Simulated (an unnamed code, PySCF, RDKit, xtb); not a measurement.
# CH5AlFSi+: from the formula to a structure

Only the formula CH5AlFSi+ is given (charge +1). Aim: find the structure of lowest free energy at 298.15 K, then its properties.

Plan: many cheap relaxations first (GFN2-xTB), then density-functional screening, relaxation at BLYP-D3(BJ)/def2-SVP, vibrations and a final energy. The numbers are computed, not measured.

7 further runs of the same task are left out: 7 set aside as unsound or not needed.

## 1. Drawing up candidates

A program enumerates the bonding patterns with one Lewis structure each (two rings at most, one unusual centre or charged pair), with their diastereomers. O–O, O–halogen and N–halogen bonds and N–N–N chains are not drawn. That gives 26 candidates.

c007 F[CH2][Al+][SiH3]; c011 [CH3][Al+][SiH2]F; c036 F[CH2][AlH][SiH2+]; c061 C[Si@H](F)[AlH+]; c069 [F][AlH][CH+][SiH3]; c124 [CH2+][SiH2][AlH][F]; c172 C[Si+](F)[AlH2]; c179 FC[SiH2][AlH+]; c190 [CH2+][AlH][SiH2]F; c199 [F][Al+][CH2][SiH3]; c252 [F][AlH][CH2][SiH2+]; c256 F[C+]([AlH2])[SiH3]; c431 F[SiH+][CH2][AlH2]; c452 F[CH+][SiH2][AlH2]; c473 F[C@H]([AlH2])[SiH2+]; c498 [CH3][Al]([F])[SiH2+]; c632 F[C@H]([AlH+])[SiH3]; c673 F[CH+][AlH][SiH3]; c696 F[SiH2][CH2][AlH+]; c764 FC[SiH+][AlH2]; c786 [CH3][AlH][SiH+]F; c802 [CH2+][Al]([F])[SiH3]; c839 [CH2+][Si@H](F)[AlH2]; c907 C[SiH+][AlH][F]; c935 F[SiH2][CH+][AlH2]; c957 C[SiH2][Al+][F].

Candidates are built by distance geometry, with a force field where one applies, in up to four conformers (letters a to d). 10 starts with atoms placed at random are added, to find patterns that the rules miss.

## 2. Search with GFN2-xTB

All 47 starts are relaxed the same way. One of them, c957a (enumerated, embedded by distance geometry and UFF), in full:

start.xyz

```xyz
9
c957a
C      0.645743    -1.659271    -0.078962
Al     2.084143     0.367103    -2.431741
F      2.721346     1.964586    -2.946943
Si     1.235377    -1.758880    -1.847247
H      1.491479    -1.426497     0.612615
H      0.282532    -2.715426     0.200927
H     -0.162244    -0.904415     0.032770
H      2.301749    -2.757869    -1.961553
H      0.156677    -2.093936    -2.721134
```

On the command line:

```sh
xtb start.xyz --gfn 2 --opt --chrg 1
```

What it wrote, cut to the lines that bear on the results:

```text
* xtb version 6.7.1
[...]
          :  # basis functions                  33          :
[...]
          :  # electrons                        22          :
[...]
          :  Hamiltonian                  GFN2-xTB          :
[...]
          :  net charge                          1          :
          :  unpaired electrons                  0          :
[...]
   *** convergence criteria satisfied after 14 iterations ***
[...]
   *** GEOMETRY OPTIMIZATION CONVERGED AFTER 8 ITERATIONS ***
[...]
   *** convergence criteria satisfied after 3 iterations ***
[...]
         ::                     SUMMARY                     ::
         :::::::::::::::::::::::::::::::::::::::::::::::::::::
         :: total energy             -11.856081982347 Eh    ::
         :: gradient norm              0.000492173344 Eh/a0 ::
         :: HOMO-LUMO gap              3.289653400127 eV    ::
         ::.................................................::
         :: SCC energy               -11.955962452577 Eh    ::
         :: -> isotropic ES            0.122122527812 Eh    ::
         :: -> anisotropic ES         -0.011270418119 Eh    ::
         :: -> anisotropic XC         -0.004730197910 Eh    ::
         :: -> dispersion             -0.003773455608 Eh    ::
         :: repulsion energy           0.099880470230 Eh    ::
         :: add. restraining           0.000000000000 Eh    ::
         :: total charge               1.000000000000 e     ::
         :::::::::::::::::::::::::::::::::::::::::::::::::::::
[...]
        11        2.0000           -0.5871242             -15.9765 (HOMO)
        12                         -0.4662316             -12.6868 (LUMO)
[...]
          | TOTAL ENERGY              -11.856081982347 Eh   |
          | GRADIENT NORM               0.000492173344 Eh/α |
          | HOMO-LUMO GAP               3.289653400127 eV   |
           -------------------------------------------------
[...]
```

## 3. Distinct minima at GFN2-xTB

47 of the 47 relaxations converged; 16 ended on a minimum already found. 31 distinct structures remain, the lowest 22 here:

| label | start | SMILES after | spin | energy (kcal/mol) | note |
| --- | --- | --- | --- | --- | --- |
| c907b | drawn | C[SiH+][AlH][F] | singlet | 0.0 |  |
| c907a | drawn | C[SiH+][AlH][F] | singlet | 0.6 |  |
| c069a | drawn | [F][AlH][CH2][SiH2+] | singlet | 1.8 | bonds changed |
| c252b | drawn and random | [F][AlH][CH2][SiH2+] | singlet | 3.8 |  |
| c498a | drawn | [CH3][Al]([F])[SiH2+] | singlet | 3.9 |  |
| c957a | drawn | C[SiH2][Al+][F] | singlet | 6.2 |  |
| c807 | random and drawn | [CH3][Si][AlH2][F] ‡ | singlet | 10.3 |  |
| c199a | drawn | [F][Al+][CH2][SiH3] | singlet | 21.5 |  |
| c190b | drawn | [CH3][AlH][SiH+]F | singlet | 21.9 | bonds changed |
| c786b | drawn | [CH3][AlH][SiH+]F | singlet | 22.1 |  |
| c786a | drawn | [CH3][AlH][SiH+]F | singlet | 22.2 |  |
| c011a | drawn | [CH3][Al+][SiH2]F | singlet | 24.0 |  |
| c854 | random | [CH3][Si][Al][F].[H][H] ‡ | singlet | 26.0 | loosely bound |
| c072 | random | [CH3][AlH][F][SiH] ‡ | singlet | 28.3 |  |
| c839a | drawn | F[SiH+][CH2][AlH2] | singlet | 30.2 | bonds changed |
| c431a | drawn | F[SiH+][CH2][AlH2] | singlet | 31.2 |  |
| c224 | random | [H][H][AlH]1([F])[CH2][Si]1 ‡ | singlet | 32.8 |  |
| c696a | drawn | F[SiH2][CH2][AlH+] | singlet | 38.8 |  |
| c061a | drawn | C[Si@H](F)[AlH+] | singlet | 41.8 |  |
| c811 | random | [F][AlH][H][CH2][SiH] ‡ | singlet | 48.9 |  |
| c617 | random | [CH2][Al][F][SiH3] ‡ | singlet | 55.9 |  |
| c764a | drawn | [CH2]1[F][AlH2][SiH]1 ‡ | singlet | 56.0 | bonds changed |

‡ marks the bonded skeleton alone, with all bonds drawn single: no Lewis structure was assigned that passes a check against the bond lengths.

## 4. Second filter: single points

A choice of the minima (the low ones first, few conformers of a pattern, up to a cap) and the lowest that fell apart get a single point at r2SCAN-D4/def2-SVP on the tight-binding geometry, and one at HF/STO-3G for comparison. The lowest singlets are also tried as triplets at the same geometry (label ending in t). Within 30 kcal/mol but not screened, among others: c786a. The first, c907b:

input.yaml

```yaml
crystal:
  periodic: [false, false, false]
  atoms:
    - symbol: C
      position_ang: [-1.629436, -1.310710, 0.649753]
    - symbol: Al
      position_ang: [1.826876, -0.193150, -0.354639]
    - symbol: F
      position_ang: [1.637328, 0.878268, 0.857470]
    - symbol: Si
      position_ang: [-0.255200, -1.570745, -0.627822]
    - symbol: H
      position_ang: [-1.336346, -0.594610, 1.422375]
    - symbol: H
      position_ang: [-1.898513, -2.243350, 1.149830]
    - symbol: H
      position_ang: [-2.541795, -0.931416, 0.184149]
    - symbol: H
      position_ang: [-0.744063, -2.571187, -1.595321]
    - symbol: H
      position_ang: [3.082844, -0.320157, -1.193528]
basis:
  gaussian:
    orbitals: def2-SVP
hamiltonian:
  xc: r2scan
  dispersion: d4
total_charge: 1
scf:
  lower_state_search: "off"
output: {orbitals: {seedname: orbitals}}
```

On the command line:

```sh
dft run input.yaml --threads 1 --pin off --max-ram 2610MiB --events-out events.jsonl --progress --plain --runs-dir runs
```

What it wrote, cut to the lines that bear on the results:

```text
Warning: RAYON_NUM_THREADS=1 ignored (pool sized by the plan → 1); use --threads N
Functional definition: r2SCAN
  name "r2SCAN"
[...]
985 factors; their error is unknown
[...]
mean field -18292.31860050 eV, -672.2303095894 hartree, gradient 5.5e-6 eV, S^2 0.000000; 0 other end points of the search recorded, 0 dependent functions left out
reference -18292.31861319 eV, -672.2303100558 hartree; 23, 23 occupied and 66, 66 virtual orbitals, 985 factors
Total energy: -18292.35293242 eV, -672.2315712643 hartree
Checks for a lower state left out: stability, starts, cluster_reference, orbital_swaps, neighbouring_geometries, increment
```

It took 1.2 s on 1 thread of Intel Xeon 6975P-C (Granite Rapids), shared host.

Relative energies in kcal/mol, each column from its lowest structure that stays in one piece:

| label | SMILES | spin | GFN2-xTB | HF/STO-3G | r2SCAN-D4/def2-SVP |
| --- | --- | --- | --- | --- | --- |
| c957a | C[SiH2][Al+][F] | singlet | 6.2 | 0.0 | 0.0 |
| c199a | [F][Al+][CH2][SiH3] | singlet | 21.5 | 11.9 | 10.5 |
| c069a | [F][AlH][CH2][SiH2+] | singlet | 1.8 | 32.5 | 13.5 |
| c011a | [CH3][Al+][SiH2]F | singlet | 24.0 | 23.1 | 15.9 |
| c252b | [F][AlH][CH2][SiH2+] | singlet | 3.8 | 35.5 | 18.2 |
| c907b | C[SiH+][AlH][F] | singlet | 0.0 | 24.7 | 22.3 |
| c907a | C[SiH+][AlH][F] | singlet | 0.6 | 24.2 | 22.4 |
| c498a | [CH3][Al]([F])[SiH2+] | singlet | 3.9 | 32.4 | 22.6 |
| c072 | [CH3][AlH][F][SiH] ‡ | singlet | 28.3 | 26.6 | 35.9 |
| c190b | [CH3][AlH][SiH+]F | singlet | 21.9 | 48.9 | 42.6 |
| c786b | [CH3][AlH][SiH+]F | singlet | 22.1 | 48.5 | 44.2 |
| c807 | [CH3][Si][AlH2][F] ‡ | singlet | 10.3 | 72.5 | 46.2 |
| c854 | [CH3][Si][Al][F].[H][H] ‡ | singlet | 26.0 | 79.8 | 60.7 |
| c069at | [F][AlH][CH2][SiH2+] | triplet | – | – | 97.1 |
| c957at | C[SiH2][Al+][F] | triplet | – | – | 104.1 |
| c199at | [F][Al+][CH2][SiH3] | triplet | – | – | 114.0 |

‡ marks the bonded skeleton alone, with all bonds drawn single: no Lewis structure was assigned that passes a check against the bond lengths.

Measured from c957a, GFN2-xTB misplaces c807 by 42 kcal/mol against r2SCAN-D4/def2-SVP, so minima dropped on its energies alone could hide the lowest isomer.

## 5. A second chance for lost patterns

Some ordinary bonding patterns rearranged or fell apart under GFN2-xTB. Their starts are relaxed at r2SCAN-D4/def2-SVP instead (label ending in r). The first, c172ar:

input.yaml

```yaml
crystal:
  periodic: [false, false, false]
  atoms:
    - {symbol: C, position_ang: [0.740927, -1.431584, 0.269609]}
    - {symbol: Al, position_ang: [2.073088, -1.498618, -3.093489]}
    - {symbol: F, position_ang: [0.202856, 0.991764, -1.529170]}
    - {symbol: Si, position_ang: [1.003421, -0.458863, -1.237102]}
    - {symbol: H, position_ang: [-0.273070, -1.966479, 0.170032]}
    - {symbol: H, position_ang: [0.677345, -0.782439, 1.189518]}
    - {symbol: H, position_ang: [1.546047, -2.217623, 0.418278]}
    - {symbol: H, position_ang: [2.689793, -2.978463, -2.896053]}
    - {symbol: H, position_ang: [2.166929, -0.725639, -4.491365]}
basis:
  gaussian:
    orbitals: def2-SVP
hamiltonian:
  xc: {name: r2SCAN}
  dispersion: d4
magnetization:
  spin_polarized: false
output: {orbitals: {seedname: orbitals}}
relax:
  f_tol: 0.01
scf:
  lower_state_search: off
total_charge: 1
```

On the command line:

```sh
dft run input.yaml --threads 1 --pin off --max-ram 2610MiB --events-out events.jsonl --progress --plain --runs-dir runs
```

What it wrote, cut to the lines that bear on the results:

```text
Warning: RAYON_NUM_THREADS=1 ignored (pool sized by the plan → 1); use --threads N
[...]
[... 2 set-up lines as earlier in the session ...]
[...]
985 factors; their error is unknown
[...]
mean field -18291.53245040 eV, -672.2014191062 hartree, gradient 9.2e-6 eV, S^2 0.000000; 0 other end points of the search recorded, 0 dependent functions left out
[...]
reference -18291.53246250 eV, -672.2014195510 hartree; 23, 23 occupied and 66, 66 virtual orbitals, 985 factors
[...]
Atom 5 at     0.558642    -0.585232     1.144193 Å, force     0.000728     0.001760     0.001424 eV/Å
Atom 6 at     1.408530    -2.130060     0.711475 Å, force    -0.000867    -0.000161     0.003084 eV/Å
Atom 7 at     2.809730    -3.000446    -3.162700 Å, force     0.001305    -0.002240    -0.001113 eV/Å
Atom 8 at     2.104649    -0.499427    -4.529632 Å, force    -0.000116     0.001315    -0.000680 eV/Å
Dipole moment:     0.212452    -0.525319     0.035787 e Å
Checks for a lower state left out: stability, starts, cluster_reference, orbital_swaps, neighbouring_geometries, increment
```

It took 17 s on 1 thread of Intel Xeon 6975P-C (Granite Rapids), shared host.

Energies at r2SCAN-D4/def2-SVP after that relaxation, from the lowest structure of the screen (which was not relaxed at this level):

| label | SMILES | spin | energy (kcal/mol) |
| --- | --- | --- | --- |
| c172ar | C[Si+](F)[AlH2] | singlet | 27.2 |
| c632ar | [F][AlH][CH+][SiH3] | singlet | 66.5 |

## 6. Refinement at BLYP-D3(BJ)/def2-SVP

5 candidates are relaxed at BLYP-D3(BJ)/def2-SVP (chosen among the lowest in one piece). The first, c957a:

input.yaml

```yaml
crystal:
  periodic: [false, false, false]
  atoms:
    - {symbol: C, position_ang: [0.647497, -1.666322, -0.049025]}
    - {symbol: Al, position_ang: [2.097878, 0.381962, -2.455459]}
    - {symbol: F, position_ang: [2.679592, 1.848629, -2.853794]}
    - {symbol: Si, position_ang: [1.215658, -1.865187, -1.852702]}
    - {symbol: H, position_ang: [1.470841, -1.383593, 0.606133]}
    - {symbol: H, position_ang: [0.239771, -2.601482, 0.332330]}
    - {symbol: H, position_ang: [-0.132377, -0.911806, 0.049323]}
    - {symbol: H, position_ang: [2.393399, -2.728149, -2.067912]}
    - {symbol: H, position_ang: [0.144543, -2.058657, -2.850163]}
basis:
  gaussian:
    orbitals: def2-SVP
total_charge: 1
hamiltonian:
  xc: {name: BLYP}
  dispersion: d3bj
scf:
  lower_state_search: off
relax:
  f_tol: 0.003
```

On the command line:

```sh
dft run input.yaml --threads 1 --pin off --max-ram 2610MiB --events-out events.jsonl --progress --plain --runs-dir runs
```

What it wrote, cut to the lines that bear on the results:

```text
Warning: RAYON_NUM_THREADS=1 ignored (pool sized by the plan → 1); use --threads N
[...]
Functional definition: BLYP
  name "BLYP"
[...]
985 factors; their error is unknown
[...]
mean field -18295.66822090 eV, -672.3534058687 hartree, gradient 2.6e-6 eV, S^2 0.000000; 0 other end points of the search recorded, 0 dependent functions left out
[...]
reference -18295.66857516 eV, -672.3534188874 hartree; 23, 23 occupied and 66, 66 virtual orbitals, 985 factors
[...]
Atom 5 at     0.231769    -2.681483     0.274128 Å, force     0.000113     0.000310    -0.000088 eV/Å
Atom 6 at    -0.185952    -0.943707     0.100111 Å, force     0.000034     0.000174    -0.000189 eV/Å
Atom 7 at     2.412215    -2.677001    -2.047821 Å, force    -0.000024     0.000250    -0.000116 eV/Å
Atom 8 at     0.149217    -2.000839    -2.836494 Å, force     0.000208     0.000182    -0.000049 eV/Å
Dipole moment:    -0.118154    -0.315496     0.068530 e Å
Checks for a lower state left out: stability, starts, cluster_reference, orbital_swaps, neighbouring_geometries, increment
```

Run time: 7.2 s. Hardware: 1 thread of Intel Xeon 6975P-C (Granite Rapids), shared host.

Energy change by step (eV): 0.0000, -0.0514, -0.0582, -0.0600, -0.0601, -0.0602, -0.0602.

After the run. Bond lengths: Al2–F3 1.648 Å, C1–Si4 1.877 Å, Al2–Si4 2.531 Å, C1–H5 1.107 Å, C1–H6 1.112 Å, C1–H7 1.107 Å, Si4–H8 1.493 Å, Si4–H9 1.493 Å. Some angles: F3–Al2–Si4 179.3°, C1–Si4–Al2 108.2°, C1–Si4–H8 117.1°, C1–Si4–H9 117.1°, Al2–Si4–H8 98.8°, Al2–Si4–H9 98.8°, Si4–C1–H5 112.1°, Si4–C1–H6 106.3°, Si4–C1–H7 112.1°, H8–Si4–H9 113.0°.

## 7. After refinement

| label | spin | r2SCAN-D4/def2-SVP (kcal/mol) | BLYP-D3(BJ)/def2-SVP, relaxed (kcal/mol) | time | note |
| --- | --- | --- | --- | --- | --- |
| c252b | singlet | 18.2 | 0.0 | 65 s | same minimum as c069a |
| c069a | singlet | 13.5 | 0.0 | 16 s | rearranged to [CH2]1[AlH][F][SiH2]1 ‡ |
| c957a | singlet | 0.0 | 3.2 | 7.2 s |  |
| c199a | singlet | 10.5 | 13.6 | 12 s |  |
| c011a | singlet | 15.9 | 17.5 | 10 s |  |

‡ marks the bonded skeleton alone, with all bonds drawn single: no Lewis structure was assigned that passes a check against the bond lengths.

c252b: Bond lengths: C1–Al2 1.973 Å, Al2–F3 1.869 Å, C1–Si4 1.874 Å, F3–Si4 1.859 Å, Al2–H5 1.563 Å, C1–H6 1.110 Å, C1–H7 1.110 Å, Si4–H8 1.483 Å, Si4–H9 1.483 Å. Some angles: C1–Al2–F3 85.0°, Al2–C1–Si4 91.5°, Al2–F3–Si4 95.3°, C1–Si4–F3 88.2°, C1–Al2–H5 157.5°, F3–Al2–H5 117.5°, Al2–C1–H6 113.9°, Al2–C1–H7 113.8°, Si4–C1–H6 114.6°, Si4–C1–H7 114.5°.

c069a: Bond lengths: C1–Al2 1.973 Å, Al2–F3 1.869 Å, C1–Si4 1.874 Å, F3–Si4 1.859 Å, Al2–H5 1.563 Å, C1–H6 1.110 Å, Si4–H7 1.483 Å, Si4–H8 1.483 Å, C1–H9 1.110 Å. Some angles: C1–Al2–F3 85.0°, Al2–C1–Si4 91.5°, Al2–F3–Si4 95.3°, C1–Si4–F3 88.2°, C1–Al2–H5 157.5°, F3–Al2–H5 117.5°, Al2–C1–H6 113.8°, Al2–C1–H9 113.8°, Si4–C1–H6 114.6°, Si4–C1–H9 114.6°.

c957a: Bond lengths: Al2–F3 1.648 Å, C1–Si4 1.877 Å, Al2–Si4 2.531 Å, C1–H5 1.107 Å, C1–H6 1.112 Å, C1–H7 1.107 Å, Si4–H8 1.493 Å, Si4–H9 1.493 Å. Some angles: F3–Al2–Si4 179.3°, C1–Si4–Al2 108.2°, C1–Si4–H8 117.1°, C1–Si4–H9 117.1°, Al2–Si4–H8 98.8°, Al2–Si4–H9 98.8°, Si4–C1–H5 112.1°, Si4–C1–H6 106.3°, Si4–C1–H7 112.1°, H8–Si4–H9 113.0°.

c199a: Bond lengths: C1–Al2 1.913 Å, Al2–F3 1.640 Å, C1–Si4 1.961 Å, C1–H5 1.113 Å, C1–H6 1.113 Å, Si4–H7 1.490 Å, Si4–H8 1.493 Å, Si4–H9 1.493 Å. Some angles: C1–Al2–F3 175.3°, Al2–C1–Si4 115.6°, Al2–C1–H5 105.7°, Al2–C1–H6 105.7°, Si4–C1–H5 110.8°, Si4–C1–H6 110.8°, C1–Si4–H7 105.2°, C1–Si4–H8 106.7°, C1–Si4–H9 106.7°, H5–C1–H6 107.8°.

## 8. Vibrations and thermal terms

The lowest few in one piece go on as finalists (c011a drops out). Harmonic vibrations at BLYP-D3(BJ)/def2-SVP test each finalist and give the zero-point energy and the thermal terms. The first, c069a:

input.yaml

```yaml
crystal:
  periodic: [false, false, false]
  atoms:
    - {symbol: C, position_ang: [1.368874, -2.166877, -1.581139]}
    - {symbol: Al, position_ang: [0.626693, -1.662017, 0.175691]}
    - {symbol: F, position_ang: [0.825464, 0.096046, -0.427468]}
    - {symbol: Si, position_ang: [1.525971, -0.368613, -2.086017]}
    - {symbol: H, position_ang: [0.039367, -1.870438, 1.608846]}
    - {symbol: H, position_ang: [2.332652, -2.714987, -1.520442]}
    - {symbol: H, position_ang: [0.523383, 0.198396, -3.020816]}
    - {symbol: H, position_ang: [2.866270, 0.266088, -2.050171]}
    - {symbol: H, position_ang: [0.672795, -2.763128, -2.207979]}
basis:
  gaussian:
    orbitals: def2-SVP
total_charge: 1
hamiltonian:
  xc: {name: BLYP}
  dispersion: d3bj
scf:
  lower_state_search: "off"
phonons: {}
```

On the command line:

```sh
dft run input.yaml --threads 1 --pin off --max-ram 2610MiB --events-out events.jsonl --progress --plain --runs-dir runs
```

What it wrote, cut to the lines that bear on the results:

```text
Warning: RAYON_NUM_THREADS=1 ignored (pool sized by the plan → 1); use --threads N
[... 2 set-up lines as earlier in the session ...]
[...]
985 factors; their error is unknown
[...]
mean field -18295.86564182 eV, -672.3606609538 hartree, gradient 1.8e-6 eV, S^2 0.000000; 0 other end points of the search recorded, 0 dependent functions left out
[...]
reference -18295.86599058 eV, -672.3606737704 hartree; 23, 23 occupied and 66, 66 virtual orbitals, 985 factors
[...]
Atom 7 at     2.866270     0.266088    -2.050171 Å, force    -0.000165    -0.000075    -0.000023 eV/Å
Atom 8 at     0.672795    -2.763128    -2.207979 Å, force    -0.000438    -0.000202    -0.000261 eV/Å
Dipole moment:     0.000910    -0.357811     0.022829 e Å
Vibrations: 127.35 354.88 364.24 395.45 457.96 485.01 584.34 596.03 618.38 667.79 707.41 829.51 893.85 895.10 942.67 1315.27 2013.07 2244.63 2284.29 2990.20 3046.53 cm⁻¹, zero-point energy 1.414285 eV
Checks for a lower state left out: stability, starts, cluster_reference, orbital_swaps, neighbouring_geometries, increment
```

Wall time 44 s (1 thread of Intel Xeon 6975P-C (Granite Rapids), shared host).

## 9. Thermal terms of the finalists

At 298.15 K and 1 atm, ideal gas, rigid rotor and harmonic oscillator:

| label | SMILES | spin | point group | lowest mode (cm⁻¹) | zero-point (kcal/mol) | G − E (kcal/mol) |
| --- | --- | --- | --- | --- | --- | --- |
| c069a | [CH2]1[AlH][F][SiH2]1 ‡ | singlet | Cs | 127 | 32.6 | 14.5 |
| c957a | C[SiH2][Al+][F] | singlet | Cs | 71 | 34.4 | 14.6 |
| c199a | [F][Al+][CH2][SiH3] | singlet | Cs | 75 | 32.9 | 13.3 |

‡ marks the bonded skeleton alone, with all bonds drawn single: no Lewis structure was assigned that passes a check against the bond lengths.

## 10. Energies at the top level

Each finalist gets a single point at CCSD(T)/def2-SVP + MP2/def2-TZVPP - MP2/def2-SVP.

c069a, CCSD(T)/def2-SVP:

input.yaml

```yaml
crystal:
  periodic: [false, false, false]
  atoms:
    - symbol: C
      position_ang: [1.368874, -2.166877, -1.581139]
    - symbol: Al
      position_ang: [0.626693, -1.662017, 0.175691]
    - symbol: F
      position_ang: [0.825464, 0.096046, -0.427468]
    - symbol: Si
      position_ang: [1.525971, -0.368613, -2.086017]
    - symbol: H
      position_ang: [0.039367, -1.870438, 1.608846]
    - symbol: H
      position_ang: [2.332652, -2.714987, -1.520442]
    - symbol: H
      position_ang: [0.523383, 0.198396, -3.020816]
    - symbol: H
      position_ang: [2.866270, 0.266088, -2.050171]
    - symbol: H
      position_ang: [0.672795, -2.763128, -2.207979]
basis:
  gaussian: {orbitals: def2-SVP}
total_charge: 1
correlation: {method: ccsd_t, frozen_orbitals: {F: 1, Si: 5, C: 1, Al: 5, H: 0}}
```

On the command line:

```sh
dft run input.yaml --threads 1 --pin off --max-ram 2610MiB --events-out events.jsonl --progress --plain --runs-dir runs
```

What it wrote, cut to the lines that bear on the results:

```text
Warning: RAYON_NUM_THREADS=1 ignored (pool sized by the plan → 1); use --threads N
Functional definition: HF
  name "HF"
[...]
857 factors; integrals over basis functions are off by at most 1.1e-3 eV
[...]
mean field -18248.41793087 eV, -670.6169897376 hartree, gradient 1.2e-6 eV, S^2 0.000000; 0 other end points of the search recorded, 0 dependent functions left out
12 core orbitals not correlated: weight in the atoms' cores, before any rotation towards them, 1.000 or more for the frozen orbitals, at most 0.000 for the correlated occupied ones
reference -18248.41793087 eV, -670.6169897376 hartree; 11, 11 occupied and 66, 66 virtual orbitals, 857 factors
second order -12.88021763 eV of doubles, -0.00000000 eV of singles
cycle   1  -13.50221505 eV  change   -6.2e-1 eV  update   8.9e-2
[...]
cycle   9  -13.97249196 eV  change   -9.8e-6 eV  update   1.2e-5
perturbative correction -0.33175949 eV, -0.0121919365 hartree
Total energy: -18262.72218232 eV, -671.1426612827 hartree
```

Wall time 3.6 s (1 thread of Intel Xeon 6975P-C (Granite Rapids), shared host).

(Part 1 of 2 ends here.)
